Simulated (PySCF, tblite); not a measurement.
# C₃H₁₁BrOSi₃: geometry, infrared bands and NMR shifts

Aim: predict the infrared bands and NMR shifts of C₃H₁₁BrOSi₃ (`CC[Si@@H]1O[SiH2][C@@H](Br)[SiH2]1`).

Computed with tblite 0.8.0 and PySCF 2.14.0, with density-fitted response routines of our own, on a single molecule in the gas phase. Atoms count from 0, in the outputs and in this text.

## (1) The starting structure

19 atoms, charge 0, multiplicity 1; geometry from: force field or distance geometry start.

Bonds of the start (Å): C0–C1 1.51, C1–Si2 1.83, Si2–O3 1.71, O3–Si4 1.67, Si4–C5 1.83, C5–Br6 1.94, C5–Si7 1.89, Si7–Si2 2.26, C0–H8 1.11, C0–H9 1.12, C0–H10 1.11, C1–H11 1.13, C1–H12 1.10, Si2–H13 1.48, Si4–H14 1.49, Si4–H15 1.47, C5–H16 1.10, Si7–H17 1.45, Si7–H18 1.46.

## (2) Optimising the geometry with GFN2-xTB

The job: settings as JSON, then the geometry in Å.

```
{"job": {"kind": "relax", "xc": "GFN2-xTB", "basis": "xTB"}, "charge": 0, "multiplicity": 1}
C      2.519900     0.232500     1.039900
C      2.116100    -0.769200    -0.012800
Si     0.314800    -0.842600    -0.347700
O     -0.153300    -0.124900    -1.831300
Si    -1.775600     0.278600    -1.804300
C     -2.382600     0.617100    -0.106600
Br    -3.554200    -0.853000     0.367400
Si    -0.880200     0.483700     1.035600
H      1.671200     0.848300     1.402700
H      2.954600    -0.246700     1.951700
H      3.242100     0.921900     0.561800
H      2.527900    -1.758800     0.343900
H      2.651700    -0.531200    -0.937800
H     -0.249200    -2.195900    -0.174000
H     -2.016100     1.523600    -2.592900
H     -2.647000    -0.746900    -2.403400
H     -2.910700     1.578000     0.023000
H     -0.239900     1.775100     1.182800
H     -1.199400    -0.180500     2.294500
```

Command:

```console
> OMP_NUM_THREADS=1 python probes_run.py task.json out
```

The driver reads the jobs from task.json and runs them one after another.

Log:

```text
step      E/eV     max force
  0    -691.41633    2.950
  1    -691.69572    1.244
  2    -691.79923    0.762
  3    -691.89613    0.849
  4    -691.99475    1.101
  5    -692.06941    0.866
  6    -692.10878    0.413
  7    -692.13581    0.455
  8    -692.15845    0.515
  9    -692.18329    0.462
 10    -692.20849    0.428
 11    -692.23048    0.400
 12    -692.24574    0.263
 13    -692.25693    0.212
 14    -692.26488    0.195
 15    -692.27167    0.256
 16    -692.27917    0.227
 17    -692.28638    0.216
 18    -692.29254    0.173
 19    -692.29857    0.220
 20    -692.30522    0.240
 21    -692.31216    0.249
 22    -692.31879    0.192
 23    -692.32530    0.252
 24    -692.33332    0.321
 25    -692.34367    0.281
 26    -692.35456    0.251
 27    -692.36473    0.259
 28    -692.37471    0.310
 29    -692.38480    0.319
 30    -692.39548    0.234
 31    -692.40499    0.190
 32    -692.41242    0.219
 33    -692.41997    0.296
 34    -692.42833    0.249
 35    -692.43627    0.210
 36    -692.44320    0.241
 37    -692.44903    0.292
 38    -692.45606    0.257
 39    -692.46558    0.173
 40    -692.47064    0.165
 41    -692.47624    0.149
 42    -692.48102    0.173
 43    -692.48752    0.195
 44    -692.49374    0.194
 45    -692.49923    0.162
 46    -692.50230    0.094
 47    -692.50387    0.074
 48    -692.50524    0.091
 49    -692.50694    0.099
 50    -692.50878    0.111
 51    -692.51052    0.082
 52    -692.51190    0.080
 53    -692.51281    0.075
 54    -692.51427    0.080
 55    -692.51562    0.071
 56    -692.51677    0.067
 57    -692.51783    0.077
 58    -692.51914    0.106
 59    -692.52066    0.101
 60    -692.52211    0.071
 61    -692.52331    0.077
 62    -692.52442    0.073
 63    -692.52559    0.067
 64    -692.52665    0.078
 65    -692.52754    0.076
 66    -692.52842    0.068
 67    -692.52945    0.076
 68    -692.53058    0.071
 69    -692.53158    0.065
 70    -692.53233    0.072
 71    -692.53295    0.067
 72    -692.53354    0.059
 73    -692.53404    0.041
 74    -692.53434    0.041
 75    -692.53458    0.041
 76    -692.53503    0.047
 77    -692.53554    0.039
 78    -692.53601    0.037
 79    -692.53631    0.040
 80    -692.53657    0.044
 81    -692.53689    0.047
 82    -692.53726    0.040
 83    -692.53756    0.034
 84    -692.53773    0.031
 85    -692.53783    0.024
 86    -692.53792    0.023
 87    -692.53805    0.028
 88    -692.53821    0.038
 89    -692.53841    0.038
 90    -692.53863    0.036
 91    -692.53886    0.037
 92    -692.53911    0.037
 93    -692.53943    0.039
 94    -692.53980    0.047
 95    -692.54019    0.052
 96    -692.54057    0.048
 97    -692.54101    0.054
 98    -692.54168    0.075
 99    -692.54277    0.104
100    -692.54418    0.101
101    -692.54575    0.099
102    -692.54673    0.106
103    -692.54758    0.093
104    -692.54864    0.072
105    -692.55098    0.112
106    -692.55237    0.096
107    -692.55453    0.142
108    -692.55634    0.125
109    -692.55831    0.148
110    -692.56165    0.106
111    -692.56529    0.144
112    -692.56716    0.098
113    -692.56842    0.088
114    -692.56964    0.097
115    -692.57129    0.089
116    -692.57235    0.088
117    -692.57389    0.076
118    -692.57501    0.109
119    -692.57614    0.079
120    -692.57742    0.075
121    -692.57809    0.060
122    -692.57877    0.049
123    -692.57954    0.056
124    -692.58020    0.062
125    -692.58072    0.056
126    -692.58100    0.043
127    -692.58123    0.031
128    -692.58154    0.041
129    -692.58192    0.055
130    -692.58224    0.041
131    -692.58240    0.051
132    -692.58261    0.034
133    -692.58278    0.024
134    -692.58301    0.024
135    -692.58320    0.032
136    -692.58335    0.033
137    -692.58348    0.033
138    -692.58365    0.026
139    -692.58384    0.034
140    -692.58407    0.041
141    -692.58425    0.029
142    -692.58436    0.023
143    -692.58441    0.020
144    -692.58446    0.021
145    -692.58452    0.018
146    -692.58458    0.016
147    -692.58464    0.023
148    -692.58472    0.023
149    -692.58480    0.020
150    -692.58488    0.019
151    -692.58494    0.018
152    -692.58499    0.014
153    -692.58503    0.013
154    -692.58508    0.013
155    -692.58511    0.013
156    -692.58514    0.011
157    -692.58517    0.012
158    -692.58520    0.014
159    -692.58525    0.018
160    -692.58530    0.018
161    -692.58535    0.014
162    -692.58539    0.012
163    -692.58542    0.011
164    -692.58544    0.010
```

Step by step: (not every step is listed)

| step | energy from step 0 (eV) | largest force (eV/Å) |
| --- | --- | --- |
| 0 | 0.0000 | 2.9498 |
| 1 | -0.2794 | 1.2444 |
| 2 | -0.3829 | 0.7619 |
| 3 | -0.4798 | 0.8493 |
| 4 | -0.5784 | 1.1006 |
| 5 | -0.6531 | 0.8657 |
| 6 | -0.6925 | 0.4130 |
| 7 | -0.7195 | 0.4548 |
| 8 | -0.7421 | 0.5154 |
| 23 | -0.9090 | 0.2523 |
| 38 | -1.0397 | 0.2567 |
| 53 | -1.0965 | 0.0747 |
| 68 | -1.1142 | 0.0712 |
| 83 | -1.1212 | 0.0344 |
| 98 | -1.1254 | 0.0748 |
| 113 | -1.1521 | 0.0882 |
| 128 | -1.1652 | 0.0407 |
| 143 | -1.1681 | 0.0197 |
| 158 | -1.1689 | 0.0137 |
| 159 | -1.1689 | 0.0177 |
| 160 | -1.1690 | 0.0184 |
| 161 | -1.1690 | 0.0140 |
| 162 | -1.1691 | 0.0119 |
| 163 | -1.1691 | 0.0106 |
| 164 | -1.1691 | 0.0097 |

Close pairs (by a distance rule), those that changed most:

| bond | before (Å) | after (Å) | change (Å) |
| --- | --- | --- | --- |
| Si4–C5 | 1.834 | 1.915 | +0.081 |
| C1–Si2 | 1.834 | 1.897 | +0.064 |
| Si2–Si7 | 2.258 | 2.320 | +0.062 |
| Si2–O3 | 1.713 | 1.654 | -0.060 |
| O3–Si4 | 1.672 | 1.625 | -0.047 |
| C1–H11 | 1.130 | 1.091 | -0.039 |
| C5–Si7 | 1.892 | 1.929 | +0.037 |
| C5–Br6 | 1.939 | 1.974 | +0.035 |

The next job starts from the end point, and lists it.

## (3) Harmonic vibrations with GFN2-xTB

The job: settings as JSON, then the geometry in Å.

```
{"job": {"kind": "ir", "xc": "GFN2-xTB", "basis": "xTB"}, "charge": 0, "multiplicity": 1}
C      2.887479    -0.230142     1.074326
C      2.079288    -0.171938    -0.213944
Si     0.290743    -0.745003     0.055078
O     -0.461427    -0.748257    -1.417718
Si    -1.829167    -0.002754    -1.881534
C     -2.549753     0.587276    -0.208215
Br    -3.723312    -0.859756     0.443713
Si    -1.134991     0.763551     1.091667
H      2.452734     0.418755     1.831900
H      2.902421    -1.243005     1.468991
H      3.916101     0.083851     0.906024
H      2.556928    -0.801776    -0.965653
H      2.101987     0.846675    -0.606465
H      0.241426    -2.157707     0.453786
H     -1.457834     1.154465    -2.691321
H     -2.650793    -1.009889    -2.531199
H     -3.207753     1.448865    -0.290485
H     -0.729901     2.181026     1.055068
H     -1.693979     0.495013     2.418519
```

Log:

```text
mode    cm-1     km/mol
  1      29.3      1.32
  2      47.3      0.01
  3      64.3      1.18
  4      94.1      0.31
  5     160.4      2.95
  6     166.0      1.85
  7     192.8      7.27
  8     234.8      3.52
  9     239.8      3.58
 10     312.9      4.29
 11     339.8      5.50
 12     401.9     16.04
 13     437.8      2.95
 14     467.0      8.69
 15     522.2     14.89
 16     544.8    196.47
 17     574.0     14.57
 18     586.7     99.48
 19     605.6      1.16
 20     653.2     39.85
 21     667.2     92.85
 22     709.1    101.60
 23     730.6    257.48
 24     746.2    187.06
 25     754.3     86.46
 26     763.2    386.71
 27     785.0     76.26
 28     791.7    197.67
 29     956.5    412.88
 30     972.1     63.39
 31    1017.6     14.14
 32    1020.8     54.73
 33    1083.4      4.37
 34    1143.2     12.95
 35    1233.5      3.07
 36    1282.5      3.10
 37    1422.2      1.01
 38    1478.8      2.42
 39    1513.4      1.98
 40    1515.5      3.97
 41    2159.0    196.86
 42    2190.2    339.00
 43    2247.5    236.68
 44    2288.5    423.27
 45    2358.8    212.70
 46    2963.5     33.67
 47    2981.7     15.64
 48    2982.4     16.00
 49    3018.0     52.64
 50    3024.9     43.62
 51    3040.4     29.14
```

The strongest bands and the atoms that carry them (share of the mass-weighted mode):

| cm⁻¹ | km/mol | atoms |
| --- | --- | --- |
| 731 | 257.5 | Si2 22 %, C1 18 %, C5 12 %, H12 11 % |
| 763 | 386.7 | H15 44 %, H14 35 % |
| 792 | 197.7 | Si4 20 %, H15 18 %, C5 18 %, H14 16 % |
| 956 | 412.9 | O3 69 %, Si4 12 % |
| 2190 | 339.0 | H13 91 % |
| 2248 | 236.7 | H18 96 % |
| 2288 | 423.3 | H14 95 % |
| 2359 | 212.7 | H15 96 % |

## (4) NMR shieldings: PBE0/pcSseg-1

Settings changed since step 3:

```diff
@@ -1,2 +1,2 @@
-{"job": {"kind": "ir", "xc": "GFN2-xTB", "basis": "xTB"}, "charge": 0, "multiplicity": 1}
+{"job": {"kind": "nmr", "xc": "PBE0", "basis": "pcSseg-1"}, "charge": 0, "multiplicity": 1}
 C      2.887479    -0.230142     1.074326
```

With the program's defaults for keys left out, this is: GIAO PBE0/pcSseg-1 NMR shielding, non-relativistic, gas phase.

Log:

```text
coarse grid: 74480 points
cycle   1  E = -3637.5243870791  dE = -4.592e-01  |g| = 1.068e+00  |ddm| = 4.088e+00
cycle   2  E = -3637.2669165633  dE =  2.575e-01  |g| = 1.449e+00  |ddm| = 2.084e+00
cycle   3  E = -3637.6468377801  dE = -3.799e-01  |g| = 3.111e-01  |ddm| = 1.727e+00
cycle   4  E = -3637.6628255482  dE = -1.599e-02  |g| = 7.547e-02  |ddm| = 2.791e-01
cycle   5  E = -3637.6638723423  dE = -1.047e-03  |g| = 2.473e-02  |ddm| = 7.820e-02
cycle   6  E = -3637.6640240394  dE = -1.517e-04  |g| = 6.687e-03  |ddm| = 2.804e-02
cycle   7  E = -3637.6640349076  dE = -1.087e-05  |g| = 2.723e-03  |ddm| = 9.163e-03
cycle   8  E = -3637.6640367256  dE = -1.818e-06  |g| = 4.128e-04  |ddm| = 2.724e-03
final grid: 152776 points
cycle   9  E = -3637.6641126632  dE = -5.839e-08  |g| = 5.030e-04  |ddm| = 2.401e-03
cycle  10  E = -3637.6641126048  dE =  5.845e-08  |g| = 6.954e-04  |ddm| = 1.121e-03
cycle  11  E = -3637.6641127209  dE = -1.161e-07  |g| = 8.720e-05  |ddm| = 6.723e-04
cycle  12  E = -3637.6641127230  dE = -2.101e-09  |g| = 1.062e-05  |ddm| = 1.001e-04
cycle  13  E = -3637.6641127230  dE = -2.183e-11  |g| = 4.713e-06  |ddm| = 1.422e-05
converged SCF energy = -3637.6641127230

GIAO shielding tensors (ppm)
atom      isotropic    diamagn.    paramagn.     s11        s22        s33       span
  0 C      180.152     246.334     -66.182    173.412    178.108    188.935     15.523
  1 C      173.758     254.668     -80.910    163.655    173.872    183.748     20.093
  2 Si     342.564     880.238    -537.674    288.594    337.572    401.528    112.934
  3 O      291.303     401.627    -110.324    212.205    303.501    358.202    145.997
  4 Si     349.417     880.165    -530.749    298.424    357.988    391.838     93.414
  5 C      163.871     258.245     -94.373    152.021    155.248    184.346     32.325
  6 Br    2222.747    3122.658    -899.911   1586.413   2114.295   2967.533   1381.120
  7 Si     409.325     881.498    -472.172    351.579    409.854    466.544    114.965
  8 H       31.100      30.023       1.077     25.846     30.725     36.729     10.882
  9 H       30.849      28.600       2.249     26.197     29.078     37.271     11.074
 10 H       30.317      26.775       3.542     25.201     27.415     38.334     13.134
 11 H       30.228      31.109      -0.880     25.188     29.307     36.189     11.001
 12 H       30.722      33.401      -2.679     26.377     30.003     35.787      9.410
 13 H       26.097      29.753      -3.655     22.476     25.233     30.583      8.107
 14 H       26.385      29.789      -3.404     22.396     24.096     32.661     10.265
 15 H       26.465      28.618      -2.154     22.327     25.188     31.879      9.552
 16 H       28.975      30.378      -1.404     21.473     27.500     37.952     16.479
 17 H       27.256      30.953      -3.697     23.358     24.751     33.657     10.300
 18 H       27.547      29.813      -2.266     22.794     27.313     32.533      9.739
```

Run time: 1.7 min. Hardware: 1 thread of Arm Neoverse N1, shared host; peak memory 1.1 GiB.

The references, computed at this level on geometries of the same kind, shield at (ppm): ¹H TMS 31.72, ¹³C TMS 186.9, ²⁹Si TMS 349.2, ¹⁷O H2O 336.1, ⁷⁹Br HBr 2622. Their shielding less the atom's gives the shift. The references are single molecules in the gas phase, so shifts against H2O, NH3, PH3, H3PO4 or CFCl3 are not on the usual liquid scales and can be off by tens of ppm. Atoms listed in one row are averaged.

| atoms | environment | σ (ppm) | δ (ppm) | δ scaled to CDCl3 |
| --- | --- | --- | --- | --- |
| C5 | sp3 CH bonded to Br and 2 Si | 163.9 | 23.1 | 5.7 |
| C1 | sp3 CH2 bonded to Si | 173.8 | 13.2 | 10.9 |
| C0 | methyl carbon | 180.2 | 6.8 | 4.7 |
| H13 | hydrogen on a silicon bonded to C, O, Si, in a 5-membered ring | 26.10 | 5.62 | – |
| H14 | hydrogen on a silicon bonded to C, O, in a 5-membered ring | 26.38 | 5.33 | – |
| H15 | hydrogen on a silicon bonded to C, O, in a 5-membered ring | 26.46 | 5.25 | – |
| H17 | hydrogen on a silicon bonded to C, Si, in a 5-membered ring | 27.26 | 4.46 | – |
| H18 | hydrogen on a silicon bonded to C, Si, in a 5-membered ring | 27.55 | 4.17 | – |
| H16 | hydrogen on an sp3 CH bonded to Br and 2 Si | 28.97 | 2.74 | 2.69 |
| H11 | hydrogen on an sp3 CH2 bonded to Si | 30.23 | 1.49 | 1.51 |
| H12 | hydrogen on an sp3 CH2 bonded to Si | 30.72 | 0.99 | 1.04 |
| H8, H9, H10 | hydrogen on a methyl carbon | 30.76 | 0.96 | 1.01 |
| Si2 | silicon bonded to C, O, Si, H, in a 5-membered ring | 342.6 | 6.6 | – |
| Si4 | silicon bonded to C, O, 2 H, in a 5-membered ring | 349.4 | -0.3 | – |
| Si7 | silicon bonded to C, Si, 2 H, in a 5-membered ring | 409.3 | -60.2 | – |
| O3 | oxygen bonded to 2 Si, in a 5-membered ring | 291.3 | 44.8 | – |
| Br6 | bromine bonded to C | 2223 | 399 | – |

The scaled column applies a straight-line fit of computed shieldings to shifts measured in CDCl3, with any fitted terms for Cl, Br or S neighbours (root-mean-square error 0.16 ppm for H, 1.9 ppm for C).

The run also stored atomic charges by several schemes (e):

| atoms | Mulliken | IAO | Hirshfeld | ESP fit |
| --- | --- | --- | --- | --- |
| C0 | -0.30 | -0.41 | -0.12 | -0.29 |
| C1 | -0.57 | -0.54 | -0.16 | 0.02 |
| Si2 | 0.74 | 0.87 | 0.34 | 0.32 |
| O3 | -0.75 | -0.88 | -0.31 | -0.47 |
| Si4 | 0.96 | 1.02 | 0.39 | 0.67 |
| C5 | -0.79 | -0.70 | -0.18 | -0.66 |
| Br6 | -0.15 | -0.06 | -0.03 | -0.06 |
| Si7 | 0.34 | 0.40 | 0.22 | 0.31 |

Mayer bond orders: C0–C1 1.04, C1–Si2 0.91, Si2–O3 0.87, O3–Si4 0.96, Si4–C5 0.79, C5–Br6 0.97, C5–Si7 0.80, Si7–Si2 0.93.

Ring of atoms Si2, O3, Si4, C5, Si7: NICS(0) -4.2, NICS(1) -2.5, NICS(1)zz -1.6 ppm (means of both faces).

## (5) Results

```
                                                              quantity                                                     value
                             strongest single infrared mode (GFN2-xTB)                                     2288 cm⁻¹, 423 km/mol
                                          zero-point energy (GFN2-xTB)                                             80.8 kcal/mol
                                ¹³C shifts against TMS (PBE0/pcSseg-1)                                       23.1, 13.2, 6.8 ppm
¹H shifts against TMS (PBE0/pcSseg-1, means over atoms taken as alike)  5.62, 5.33, 5.25, 4.46, 4.17, 2.74, 1.49, 0.99, 0.96 ppm
                               ²⁹Si shifts against TMS (PBE0/pcSseg-1)                                      6.6, -0.3, -60.2 ppm
                                ¹⁷O shifts against H2O (PBE0/pcSseg-1)                                                  44.8 ppm
                               ⁷⁹Br shifts against HBr (PBE0/pcSseg-1)                                                   399 ppm
```

In words: Relaxing lowered the energy by 1.169 eV in 164 steps; the close pair that moved most is Si4–C5, from 1.834 to 1.915 Å. All 51 modes are real, so the xTB geometry is a minimum. The strongest single mode, at 2288 cm⁻¹, moves mainly H14. GFN2-xTB is a fitted tight-binding method: band positions and strengths are rough. Its intensities can rank the bands wrongly. C5 stands next to heavy halogen, whose spin-orbit shielding this run leaves out, so the computed shift lies too far downfield, most of all for carbon beside Br or I. At PBE0/pcSseg-1: The widest tensor belongs to Br6: span 1381 ppm, with a paramagnetic part of -900 ppm. Spin-orbit coupling is left out, which matters for shieldings and couplings at and beside the heavy atoms.
